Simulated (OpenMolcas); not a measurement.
# InPH6 (SMILES [PH3+][InH3-]): a chain of runs, part 2 of 3

OpenMolcas 26.06.

## 5. The energy along one coordinate at SC-NEVPT2(2,2)/ANO-R1 (sfX2C, RICD fitting, pt2 variant SC-NEVPT2) (run 4)

File step4.inp:

```
>>> COPY $CurrDir/step2.RasOrb $Project.RasOrb
>>> ForEach K in (1, 2, 3, 4, 5, 6, 7, 8, 9)
&GATEWAY
Coord
$CurrDir/point$K.xyz
Basis
ANO-R1
Group
NoSym
RICD
&SEWARD
&RASSCF
FileOrb
$Project.RasOrb
Spin
1
Nactel
2 0 0
Inactive
34
Ras2
2
OrbListing
Nothing
&CASPT2
SC-NEVPT2
Frozen
23
>>> EndDo
```

On the command line:

```
$ export MOLCAS_MEM=1860
$ pymolcas step4.inp > step4.log
```

The log of the run:

```text
--- Start Module: gateway ---

                                              &GATEWAY

                       available to each process: 1.9 GB of memory, 1 thread

++    Symmetry information:
      ---------------------

                    Character Table for C1

                             E
                    a        1  x, y, xy, Rz, z, xz, Ry, yz, Rx, I
--

++    Basis set information:
      ----------------------

      Basis set label: P.ANO-R...4S3P1D.

      Electronic valence basis set:
      ------------------
      Associated Effective Charge  15.000000 au
      Associated Actual Charge     15.000000 au
      Nuclear Model: Finite nucleus - Gaussian distribution
        Gaussian exponent, Xi/bohr**(-2):  4.11175E+08

      Shell  nPrim  nBasis  Cartesian Spherical Contaminant
         s      16       4        X
         p      11       3        X
         d       7       1                 X

      Basis set label: IN.ANO-R...6S5P3D1F.

      Electronic valence basis set:
      ------------------
      Associated Effective Charge  49.000000 au
      Associated Actual Charge     49.000000 au
      Nuclear Model: Finite nucleus - Gaussian distribution
        Gaussian exponent, Xi/bohr**(-2):  1.95486E+08

      Shell  nPrim  nBasis  Cartesian Spherical Contaminant
         s      23       6        X
         p      18       5        X
         d      12       3                 X
         f       6       1                 X

      Basis set label: H.ANO-R...2S1P.

      Electronic valence basis set:
      ------------------
      Associated Effective Charge   1.000000 au
      Associated Actual Charge      1.000000 au
      Nuclear Model: Finite nucleus - Gaussian distribution
        Gaussian exponent, Xi/bohr**(-2):  2.12482E+09

      Shell  nPrim  nBasis  Cartesian Spherical Contaminant
         s       7       2        X
         p       4       1        X
--

++    Molecular structure info:
      -------------------------

                    ************************************************
                    **** Cartesian Coordinates / bohr, angstrom ****
                    ************************************************

     Center  Label                x              y              z                     x              y              z
        1      P1              -0.854041       0.087625      -1.489000             -0.451939       0.046369      -0.787945
        2      IN2              1.553355      -0.188784       2.575319              0.822000      -0.099900       1.362800
        3      H3              -3.507594      -0.176559      -1.479930             -1.856139      -0.093431      -0.783145
[... 4 lines of this table left out ...]
        8      H8               0.580902      -3.229164       3.291525              0.307400      -1.708800       1.741800

                    ***************************************
                    *    InterNuclear Distances / bohr    *
                    ***************************************

               1 P1            2 IN2           3 H3            4 H4            5 H5            6 H6
    1 P1       0.000000
    2 IN2      4.731875        0.000000
    3 H3       2.666687        6.485244        0.000000
    4 H4       2.666343        6.476901        4.011379        0.000000
    5 H5       2.666628        6.482239        4.011445        4.011188        0.000000
    6 H6       5.994222        3.271219        6.992944        8.449191        6.985842        0.000000
    7 H7       5.988551        3.271545        8.448762        6.971434        6.980439        5.642539
    8 H8       5.992793        3.271472        6.985770        6.980866        8.450895        5.643238

               7 H7            8 H8
    7 H7       0.000000
    8 H8       5.642837        0.000000

                    *******************************************
                    *    InterNuclear Distances / angstrom    *
                    *******************************************

               1 P1            2 IN2           3 H3            4 H4            5 H5            6 H6
    1 P1       0.000000
    2 IN2      2.504001        0.000000
    3 H3       1.411150        3.431844        0.000000
    4 H4       1.410968        3.427429        2.122730        0.000000
    5 H5       1.411119        3.430253        2.122765        2.122629        0.000000
    6 H6       3.172005        1.731054        3.700507        4.471119        3.696748        0.000000
    7 H7       3.169005        1.731227        4.470892        3.689124        3.693889        2.985903
    8 H8       3.171250        1.731188        3.696710        3.694115        4.472021        2.986273

               7 H7            8 H8
    7 H7       0.000000
    8 H8       2.986061        0.000000

                    **************************************
                    *    Valence Bond Angles / degree    *
                    **************************************
                          Atom centers                 Phi
                      3 H3       1 P1       4 H4        97.56
                      3 H3       1 P1       5 H5        97.55
                      4 H4       1 P1       5 H5        97.55
--

            Nuclear Potential Energy            249.82406990 au

--- Stop Module: gateway /rc=_RC_ALL_IS_WELL_ ---
--- Module gateway spent 5 seconds ---

--- Start Module: seward ---

                                              &SEWARD

                       available to each process: 1.9 GB of memory, 1 thread

[... 116 lines left out ...]
                                         RASSCF iterations: Energy and convergence statistics
[... 23 lines left out ...]
      conf/sym  11     Coeff  Weight
[... 23 lines left out ...]
      Final state energy(ies):
[... 105 lines left out ...]
      Spin density orbitals for root   1 are written to the SPDORB.1 file
[... 93 lines left out ...]
      Reference energy:       -6223.3082096791
[... 16 lines left out ...]
      Total energy:           -6223.8721655955
[... 283 lines left out ...]
      Convergence after 11 iterations
[... 15 lines left out ...]
      Natural orbitals and occupation numbers for root  1
[... 23 lines left out ...]
::    RASSCF root number  1 Total energy:  -6223.31962293
[... 114 lines left out ...]
 ###    WARNING: User changed nr of frozen orbitals.                         ###
[... 84 lines left out ...]
      Total energy:           -6223.8802833854
[... 15 lines left out ...]
      Reference weight:           0.85915
[... 289 lines left out ...]
      Note: transformation to natural orbitals
[... 11 lines left out ...]
      *                                                    Final results                                                     *
[... 20 lines left out ...]
      Von Neumann Entropy (Root   1) =  0.01353
[... 159 lines left out ...]
      Imaginary shift                            0.00
[... 40 lines left out ...]
      Reference weight:           0.85924
[... 27 lines left out ...]
::    SC-NEVPT2 Root  1     Total energy:  -6223.87899877
[... 278 lines left out ...]
      printout of CI-coefficients larger than  0.05 for root  1
[... 11 lines left out ...]
++    Final optimization conditions:
[... 46 lines left out ...]
      Dipole Moment (debye):
[... 147 lines left out ...]
 Compute H0 matrices for state    1
[... 29 lines left out ...]
  FINAL SC-NEVPT2 RESULT:
[... 208 lines left out ...]
      Nuclear repulsion energy =  181.56813825
[... 91 lines left out ...]
      energy=   -6223.311755
[... 14 lines left out ...]
      RASSCF energy for state  1                  -6223.31175481
[... 115 lines left out ...]
      Natural orbitals for root   1 are written to the RASORB.1 file
[... 92 lines left out ...]
  FINAL PC-NEVPT2 RESULT:
[... 15 lines left out ...]
      Reference energy:       -6223.3117548109
[... 275 lines left out ...]
                                         RASSCF iterations: Energy and convergence statistics
[... 23 lines left out ...]
      conf/sym  11     Coeff  Weight
[... 23 lines left out ...]
      Final state energy(ies):
[... 106 lines left out ...]
      Spin density orbitals for root   1 are written to the SPDORB.1 file
[... 93 lines left out ...]
      Reference energy:       -6223.3084872272
[... 16 lines left out ...]
      Total energy:           -6223.8634184255
[... 283 lines left out ...]
      Convergence after  9 iterations
[... 15 lines left out ...]
      Natural orbitals and occupation numbers for root  1
[... 23 lines left out ...]
::    RASSCF root number  1 Total energy:  -6223.30683139
[... 115 lines left out ...]
 ###    WARNING: User changed nr of frozen orbitals.                         ###
[... 84 lines left out ...]
      Total energy:           -6223.8614056888
[... 15 lines left out ...]
      Reference weight:           0.85991
[... 291 lines left out ...]
      Note: transformation to natural orbitals
[... 11 lines left out ...]
      *                                                    Final results                                                     *
[... 20 lines left out ...]
      Von Neumann Entropy (Root   1) =  0.01373
[... 159 lines left out ...]
      Imaginary shift                            0.00
[... 40 lines left out ...]
      Reference weight:           0.85993
[... 27 lines left out ...]
::    SC-NEVPT2 Root  1     Total energy:  -6223.86039692
[... 279 lines left out ...]
      printout of CI-coefficients larger than  0.05 for root  1
[... 11 lines left out ...]
++    Final optimization conditions:
[... 46 lines left out ...]
      Dipole Moment (debye):
[... 53 lines left out ...]
      NBO located      1.000 non-bonded electrons on atom IN2
      NBO located      1.000 non-bonded electrons on atom IN2
      NBO located      1.000 non-bonded electrons on atom IN2
      NBO located      1.000 non-bonded electrons on atom IN2
      NBO located      1.000 non-bonded electrons on atom IN2
      NBO located      1.000 non-bonded electrons on atom IN2
      NBO located      1.000 non-bonded electrons on atom IN2
      NBO located      1.000 non-bonded electrons on atom IN2
      NBO located      1.000 non-bonded electrons on atom IN2
      NBO located      1.000 non-bonded electrons on atom IN2
      NBO located      1.000 non-bonded electrons on atom IN2
      NBO located      1.000 non-bonded electrons on atom IN2
      NBO located      1.000 non-bonded electrons on atom IN2
      The remaining    6.848 electrons are to be considered as diffuse
--

--

      Average orbitals are written to the RASORB file
      Natural orbitals for root   1 are written to the RASORB.1 file
      Spin density orbitals for root   1 are written to the SPDORB.1 file

--- Stop Module: rasscf /rc=_RC_ALL_IS_WELL_ ---
--- Module rasscf spent 1 second ---

--- Start Module: caspt2 ---

                                              &CASPT2

                       available to each process: 1.9 GB of memory, 1 thread

 ###############################################################################
 ###    WARNING: User changed nr of frozen orbitals.                         ###
 ###############################################################################

++    Wave function specifications:
      -----------------------------

      Number of closed shell electrons          22
      Number of electrons in active shells       2
      Max number of holes in RAS1 space          0
      Max number of electrons in RAS3 space      0
      Number of inactive orbitals               11
      Number of active orbitals                  2
      Number of secondary orbitals              55
      Spin quantum number                      0.0
      State symmetry                             1
      Number of CSFs                             3
      Number of CASSCF root(s) available         1
      NEVPT2 state passed to geometry opt.       1
      A file JOBMIX will be created
      This is a CASSCF or RASSCF reference function
--

++    Orbital specifications:
      -----------------------

      Symmetry species                           1
                                                 a
      Frozen orbitals                           23
      Inactive orbitals                         11
      Active orbitals                            2
      Secondary orbitals                        55
      Deleted orbitals                           0
      Number of basis functions                 91
--

++    NEVPT2 specifications:
      ----------------------

      Type of calculation                        SS-NEVPT2
      Internal contraction for energies          partially and strongly contracted
                                                 (PC-NEVPT2 and SC-NEVPT2)
      Denominator threshold for SC-NEVPT2        1.00E-09
      Fock operator                              state-specific
      0th-order Hamiltonian                      DYALL
      IPEA shift                                 0.00
      Real shift                                 0.00
      Imaginary shift                            0.00
      The input orbitals will be transformed to quasi-canonical
--

--------------------------------------------------------------------------------
 Estimated memory requirements:
  POLY3 :                   250070
  RHS:                      471776
  SIGMA :                   453280
  PRPCTL:                        0
 Available workspace:    232486926

++ NEVPT2 computation for group   1

********************************************************************************
 Multi-State initialization phase begins for group   1
--------------------------------------------------------------------------------
********************************************************************************
 Compute H0 matrices for state    1
--------------------------------------------------------------------------------
--------------------------------------------------------------------------------
 H0 matrices have been computed.

********************************************************************************
  NEVPT2 EQUATION SOLUTION
--------------------------------------------------------------------------------

  Total nr of NEVPT2 parameters:
   Before reduction:      274901
   After  reduction:      267399

 Variance of |WF0>:       2.4402985173
-----------------------------------------------------------------------------------------------------------------------------

  FINAL PC-NEVPT2 RESULT:

      Reference energy:       -6223.3055674620
      E2 (Non-variational):      -0.5543621583
      E2 (Variational):          -0.5543621583
      Total energy:           -6223.8599296204
      Residual norm:              0.0000000000
      Reference weight:           0.85993

      Contributions to the PC-NEVPT2 correlation energy
      Active & Virtual Only:         -0.0061108530
      One Inactive Excited:          -0.1054457353
      Two Inactive Excited:          -0.4428055700

  FINAL SC-NEVPT2 RESULT:

      Reference energy:       -6223.3055674620
      E2 (Non-variational):      -0.5543533228
      E2 (Variational):          -0.5543533228
      Total energy:           -6223.8599207849
      Residual norm:              0.0000000000
      Reference weight:           0.85993

      Contributions to the SC-NEVPT2 correlation energy
      Active & Virtual only:         -0.0061108768
      One Inactive Excited:          -0.1054372243
      Two Inactive Excited:          -0.4428052218

   (Skip denominator check etc. with SC-NEVPT2 wavefunction)

   (Skipping property calculation,
    use PROP keyword to activate)
--

  Total SC-NEVPT2 energies:
::    SC-NEVPT2 Root  1     Total energy:  -6223.85992078

  A NEW JOBIPH FILE NAMED 'JOBMIX' IS PREPARED.
********************************************************************************
--- Stop Module: caspt2 /rc=_RC_ALL_IS_WELL_ ---

>>> END FOREACH

.##################.
.# Happy landing! #.
.##################.

    Timing: Wall=97.37 User=89.26 System=7.97
```

It took 98 s on 1 thread of Intel Xeon 6975P-C (Granite Rapids), shared host; peak memory 0.28 GiB.

The scan, from its lowest point:

```
In2–P1 (Å)  energy (kJ/mol)
     2.504             21.3
     2.782              0.0
     3.060              3.3
     3.477             18.1
     4.034             33.9
     4.729             44.2
     5.564             49.6
     6.676             52.2
     8.346             53.4
```

[end of part 2 of 3]
